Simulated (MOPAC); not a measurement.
# AM1 run of BaO (SMILES [O][Ba])

Aim: the adiabatic ionisation energy of BaO at AM1, from 2 runs. 

The results are computed with MOPAC 23.2.5.

1 further run of the same task is left out (set aside as unsound or not needed).

## (1) The system as given

The species is BaO (2 atoms), meant as a singlet with charge 0. As SMILES, `[O][Ba]`. All atoms were displaced at random from a relaxed shape. The run starts from this shape.

Bond lengths: O1–Ba2 1.899 Å.

## (2) A geometry optimisation at AM1

input.mop reads:

```
GNORM=0.01 PRECISE CYCLES=300 DISP BONDS AM1 AUX(PRECISION=6) THREADS=1
job BaO

O      0.007378    -0.009293     0.104767
Ba    -0.002488    -0.006197     2.004224
```

Launch:

```bash
$ mopac input.mop
```

input.out:

```text
MOPAC v23.2.5
AM1 CALCULATION RESULTS

 *  AM1        - The AM1 Hamiltonian to be used
 *  PRECISE    - TIGHTER CRITERIA TO BE USED
 *  THREADS=1  - MULTI-THREADING NOT USED
 *  CYCLES=    - DO A MAXIMUM OF 300 STEPS
 *  GNORM      - EXIT WHEN GRADIENT NORM DROPS BELOW 0.010
 *  AUX        - OUTPUT AUXILIARY INFORMATION
 *  DISP       - PRINT DISPERSION AND HYDROGEN BOND ENERGIES
 *  BONDS      - FINAL BOND-ORDER MATRIX TO BE PRINTED
GNORM=0.01 PRECISE CYCLES=300 DISP BONDS AM1 AUX(PRECISION=6) THREADS=1
 job BaO

   ATOM   CHEMICAL          X               Y               Z
  NUMBER   SYMBOL      (ANGSTROMS)     (ANGSTROMS)     (ANGSTROMS)

     1       O          0.00737800  *  -0.00929300  *   0.10476700  *
     2      Ba         -0.00248800  *  -0.00619700  *   2.00422400  *

          CARTESIAN COORDINATES

    NO.       ATOM           X           Y           Z

     1         O          0.0074     -0.0093      0.1048
     2        Ba         -0.0025     -0.0062      2.0042

           Empirical Formula: O Ba  =     2 atoms

      MOLECULAR POINT GROUP   :   C*v

      RHF CALCULATION, NO. OF DOUBLY OCCUPIED LEVELS = 4

          Geometry optimization using EF

 ALL CONVERGERS ARE NOW FORCED ON
 SHIFT=10, PULAY ON, CAMP-KING ON
 AND ITERATION COUNTER RESET

          DIAGONAL MATRIX USED AS START HESSIAN

 CYCLE:     1 TIME:   0.102 TIME LEFT:  2.00D  GRAD.:    17.434 HEAT: -17.81718

 ALL CONVERGERS ARE NOW FORCED ON
 SHIFT=10, PULAY ON, CAMP-KING ON
 AND ITERATION COUNTER RESET

 CYCLE:     2 TIME:   0.102 TIME LEFT:  2.00D  GRAD.:    16.016 HEAT: -17.83797
 CYCLE:     3 TIME:   0.000 TIME LEFT:  2.00D  GRAD.:     0.276 HEAT: -18.00926

 ALL CONVERGERS ARE NOW FORCED ON
 SHIFT=10, PULAY ON, CAMP-KING ON
 AND ITERATION COUNTER RESET

 CYCLE:     4 TIME:   0.094 TIME LEFT:  2.00D  GRAD.:     0.064 HEAT: -18.00996
 CYCLE:     5 TIME:   0.000 TIME LEFT:  2.00D  GRAD.:     0.018 HEAT: -18.00996
 CYCLE:     6 TIME:   0.008 TIME LEFT:  2.00D  GRAD.:     0.000 HEAT: -18.00996

     GRADIENT =  0.00026 IS LESS THAN CUTOFF =  0.01000

 -------------------------------------------------------------------------------
 GNORM=0.01 PRECISE CYCLES=300 DISP BONDS AM1 AUX(PRECISION=6) THREADS=1
 job BaO

     GEOMETRY OPTIMISED USING EIGENVECTOR FOLLOWING (EF).
     SCF FIELD WAS ACHIEVED

                              AM1 CALCULATION

          FINAL HEAT OF FORMATION =        -18.00996 KCAL/MOL =     -75.35367 KJ/MOL

          TOTAL ENERGY            =      -7764.06744 KCAL/MOL = ELECTRONIC ENERGY + CORE-CORE REPULSION
          ENERGY OF ATOMS         =       7746.05748 KCAL/MOL
                              SUM =        -18.00996 KCAL/MOL
          DISPERSION ENERGY       =          0.00000 KCAL/MOL
                              SUM =        -18.00996 KCAL/MOL = FINAL HEAT OF FORMATION

          TOTAL ENERGY            =       -336.68183 EV
          ELECTRONIC ENERGY       =       -402.17886 EV
          CORE-CORE REPULSION     =         65.49703 EV
          COSMO AREA              =        153.90 SQUARE ANGSTROMS
          COSMO VOLUME            =        176.60 CUBIC ANGSTROMS

          GRADIENT NORM           =          0.00026          =       0.00019 PER ATOM
          IONIZATION POTENTIAL    =          7.886873 EV
          HOMO LUMO ENERGIES (EV) =         -7.887 -0.061
          NO. OF FILLED LEVELS    =          4
          MOLECULAR WEIGHT        =        153.3294         POINT GROUP:  C*v

          MOLECULAR DIMENSIONS (Angstroms)

            Atom       Atom       Distance
           Ba     2    O     1     1.93097
           Ba     2    O     1     0.00000
            O     1   Ba     2     0.00000

          SCF CALCULATIONS        =          8

          WALL-CLOCK TIME         =      0.305 SECONDS
          COMPUTATION TIME        =      0.305 SECONDS

   ATOM   CHEMICAL          X               Y               Z
  NUMBER   SYMBOL      (ANGSTROMS)     (ANGSTROMS)     (ANGSTROMS)

     1       O          0.00740580  *  -0.00930787  *   0.08902383  *
     2      Ba         -0.00251580  *  -0.00618213  *   2.01996717  *

                             CARTESIAN COORDINATES

   1    O        0.007405800    -0.009307870     0.089023834
   2   Ba       -0.002515800    -0.006182130     2.019967166

           Empirical Formula: O Ba  =     2 atoms

      MOLECULAR POINT GROUP   :   C*v

                  EIGENVALUES
 -29.16859  -8.41140  -8.41140  -7.88687  -0.06091   1.54750   1.54750   3.62723

              NET ATOMIC CHARGES AND DIPOLE CONTRIBUTIONS

  ATOM NO.   TYPE          CHARGE      No. of ELECS.   s-Pop       p-Pop
    1          O          -0.734551        6.7346     1.87641     4.85814
    2         Ba           0.734551        1.2654     0.65404     0.61141
 DIPOLE           X         Y         Z       TOTAL
 POINT-CHG.    -0.035     0.011     6.813     6.813
 HYBRID         0.001    -0.000    -0.163     0.163
 SUM           -0.034     0.011     6.650     6.650

          ATOMIC ORBITAL ELECTRON POPULATIONS

     Atom    s        px        py        pz
    1  O   1.87641   1.74786   1.74787   1.36242
    2 Ba   0.65404   0.25213   0.25213   0.10715

          BONDING CONTRIBUTION OF EACH M.O.

  0.4971  0.8814  0.8814  1.6617 -1.3832 -0.8814 -0.8814 -0.7756

            (VALENCIES)   BOND ORDERS

     1  O     (1.961)     2 Ba 1.961

     2 Ba     (1.961)     1  O 1.961

 *                    *
 * JOB ENDED NORMALLY *
 *                    *

 TOTAL JOB TIME:             0.30 SECONDS

 == MOPAC DONE ==
```

Wall time 0.32 s (1 thread of Arm Neoverse N1, shared host).

Step by step:

```csv
step,energy from the first frame kept (eV),largest force (eV/Å)
0,0.0000,0.5346
1,-0.0009,0.4911
2,-0.0083,0.0085
3,-0.0084,0.0020
4,-0.0084,0.0006
5,-0.0084,0.0000
```

After the run. Bond lengths: O1–Ba2 1.931 Å.

## (3) The doublet cation: a geometry optimisation at AM1

job.mop reads:

```
AM1 GNORM=0.05 DISP UHF CYCLES=300 CHARGE=1 DOUBLET AUX(PRECISION=6) THREADS=1
BaO, AM1

O 0.007406 1 -0.009308 1 0.089024 1
Ba -0.002516 1 -0.006182 1 2.019967 1
```

Launch:

```bash
$ mopac job.mop
```

job.out:

```text
MOPAC v23.2.5
AM1 CALCULATION RESULTS

 *  AM1        - The AM1 Hamiltonian to be used
 *  DOUBLET    - SPIN STATE DEFINED AS A DOUBLET
 *  UHF        - UNRESTRICTED HARTREE-FOCK CALCULATION
 *
 *
 *
 *                 CHARGE ON SYSTEM = +1
 *
 *
 *
 *  THREADS=1  - MULTI-THREADING NOT USED
 *  CYCLES=    - DO A MAXIMUM OF 300 STEPS
 *  GNORM      - EXIT WHEN GRADIENT NORM DROPS BELOW 0.050
 *  AUX        - OUTPUT AUXILIARY INFORMATION
 *  DISP       - PRINT DISPERSION AND HYDROGEN BOND ENERGIES
AM1 GNORM=0.05 DISP UHF CYCLES=300 CHARGE=1 DOUBLET AUX(PRECISION=6) THREADS=1
 BaO, AM1

   ATOM   CHEMICAL          X               Y               Z
  NUMBER   SYMBOL      (ANGSTROMS)     (ANGSTROMS)     (ANGSTROMS)

     1       O          0.00740600  *  -0.00930800  *   0.08902400  *
     2      Ba         -0.00251600  *  -0.00618200  *   2.01996700  *

          CARTESIAN COORDINATES

    NO.       ATOM           X           Y           Z

     1         O          0.0074     -0.0093      0.0890
     2        Ba         -0.0025     -0.0062      2.0200

           Empirical Formula: O Ba  =     2 atoms

      MOLECULAR POINT GROUP   :   C*v

 DOUBLET STATE CALCULATION

          UHF CALCULATION, NO. OF ALPHA ELECTRONS =    4
                           NO. OF BETA  ELECTRONS =    3

          Geometry optimization using EF

          DIAGONAL MATRIX USED AS START HESSIAN

 CYCLE:     1 TIME:   0.000 TIME LEFT:  2.00D  GRAD.:    51.672 HEAT:  116.4044
 CYCLE:     2 TIME:   0.008 TIME LEFT:  2.00D  GRAD.:     5.849 HEAT:  114.2158
 CYCLE:     3 TIME:   0.000 TIME LEFT:  2.00D  GRAD.:     0.689 HEAT:  114.1825
 CYCLE:     4 TIME:   0.000 TIME LEFT:  2.00D  GRAD.:     0.041 HEAT:  114.1821

     GRADIENT =  0.04136 IS LESS THAN CUTOFF =  0.05000

 -------------------------------------------------------------------------------
 AM1 GNORM=0.05 DISP UHF CYCLES=300 CHARGE=1 DOUBLET AUX(PRECISION=6) THREADS=1
 BaO, AM1

     GEOMETRY OPTIMISED USING EIGENVECTOR FOLLOWING (EF).
     SCF FIELD WAS ACHIEVED

                              AM1 CALCULATION

          FINAL HEAT OF FORMATION =        114.18207 KCAL/MOL =     477.73777 KJ/MOL

          TOTAL ENERGY            =      -7631.87541 KCAL/MOL = ELECTRONIC ENERGY + CORE-CORE REPULSION
          ENERGY OF ATOMS         =       7746.05748 KCAL/MOL
                              SUM =        114.18207 KCAL/MOL
          DISPERSION ENERGY       =          0.00000 KCAL/MOL
                              SUM =        114.18207 KCAL/MOL = FINAL HEAT OF FORMATION

          TOTAL ENERGY            =       -330.94944 EV
          ELECTRONIC ENERGY       =       -393.92842 EV
          CORE-CORE REPULSION     =         62.97898 EV
          COSMO AREA              =        153.91 SQUARE ANGSTROMS
          COSMO VOLUME            =        176.93 CUBIC ANGSTROMS

          GRADIENT NORM           =          0.04136          =       0.02925 PER ATOM
          IONIZATION POTENTIAL    =         14.299273 EV
          ALPHA SOMO LUMO (EV)    =        -15.264 -5.054
          BETA  SOMO LUMO (EV)    =        -14.299 -4.971
          NO. OF ALPHA ELECTRONS  =          4
          NO. OF BETA  ELECTRONS  =          3
          MOLECULAR WEIGHT        =        153.3294         POINT GROUP:  C*v

          MOLECULAR DIMENSIONS (Angstroms)

            Atom       Atom       Distance
           Ba     2    O     1     2.05609
           Ba     2    O     1     0.00000
            O     1   Ba     2     0.00000

          SCF CALCULATIONS        =          6

          WALL-CLOCK TIME         =      0.016 SECONDS
          COMPUTATION TIME        =      0.012 SECONDS

   ATOM   CHEMICAL          X               Y               Z
  NUMBER   SYMBOL      (ANGSTROMS)     (ANGSTROMS)     (ANGSTROMS)

     1       O          0.00753316  *  -0.00937237  *   0.02646348  *
     2      Ba         -0.00264316  *  -0.00611763  *   2.08252752  *

                             CARTESIAN COORDINATES

   1    O        0.007533159    -0.009372372     0.026463480
   2   Ba       -0.002643159    -0.006117628     2.082527520

           Empirical Formula: O Ba  =     2 atoms

      MOLECULAR POINT GROUP   :   C*v

          ALPHA EIGENVALUES
 -37.14360 -16.75583 -15.37560 -15.26393  -5.05387  -3.33785  -3.27501  -1.66698

           BETA EIGENVALUES
 -33.22276 -14.33391 -14.29927  -4.97081  -4.72100  -3.24192  -1.37554  -1.11779

              NET ATOMIC CHARGES AND DIPOLE CONTRIBUTIONS

  ATOM NO.   TYPE          CHARGE      No. of ELECS.   s-Pop       p-Pop
    1          O          -0.489818        6.4898     1.89644     4.59338
    2         Ba           1.489818        0.5102     0.28057     0.22962
 DIPOLE           X         Y         Z       TOTAL
 POINT-CHG.    -0.029     0.009     5.868     5.868
 HYBRID        -0.005     0.001     0.914     0.914
 SUM           -0.034     0.011     6.782     6.782

          ATOMIC ORBITAL ELECTRON POPULATIONS

     Atom    s        px        py        pz
    1  O   1.89644   1.88318   0.96510   1.74510
    2 Ba   0.28057   0.11681   0.03491   0.07790

                    (SZ)    =    0.500000
                    (S**2)  =    0.756361

          ATOMIC ORBITAL SPIN POPULATIONS

    Atom   Total    s     px     py     pz
         Atomic
    1  O  1.0369  0.014  0.016  0.965  0.042
    2 Ba -0.0369 -0.045 -0.016  0.035 -0.010

 *                    *
 * JOB ENDED NORMALLY *
 *                    *

 TOTAL JOB TIME:             0.02 SECONDS

 == MOPAC DONE ==
```

It took 0.04 s on 1 thread of Arm Neoverse N1, shared host.

The path in brief:

```csv
step,energy from the first frame kept (eV),largest force (eV/Å)
0,0.0000,1.5844
1,-0.0949,0.1794
2,-0.0963,0.0211
3,-0.0964,0.0013
```

After the run. Bond lengths: O1–Ba2 2.056 Å.

## (4) What came out

At AM1:

```
                                                               quantity           value
                                    run 1, AM1: total energy at the end    -12.37283 Eh
                                              run 1, AM1: dipole moment          6.65 D
                                                run 1, AM1: HOMO energy        -7.89 eV
                                                run 1, AM1: LUMO energy        -0.06 eV
                                              run 1, AM1: HOMO–LUMO gap         7.83 eV
                                                run 1, AM1: bond length         1.931 Å
                                          run 1, AM1: heat of formation  -18.0 kcal/mol
                                doublet cation: total energy at the end    -12.16217 Eh
                             doublet cation: HOMO energy (over α and β)       -14.30 eV
                             doublet cation: LUMO energy (over α and β)        -5.05 eV
                                            doublet cation: bond length         2.056 Å
                                      doublet cation: heat of formation  114.2 kcal/mol
                                                   doublet cation: ⟨S²⟩           0.756
adiabatic ionisation energy (to the doublet cation, no zero-point term)        5.732 eV
```

What this shows: The adiabatic ionisation energy (to the doublet cation, no zero-point term) is 5.73 eV (553 kJ/mol). The optimisation (run 1, AM1) took 5 steps and changed the energy by -0.008 eV. The optimisation (doublet cation) took 3 steps and changed the energy by -0.096 eV.
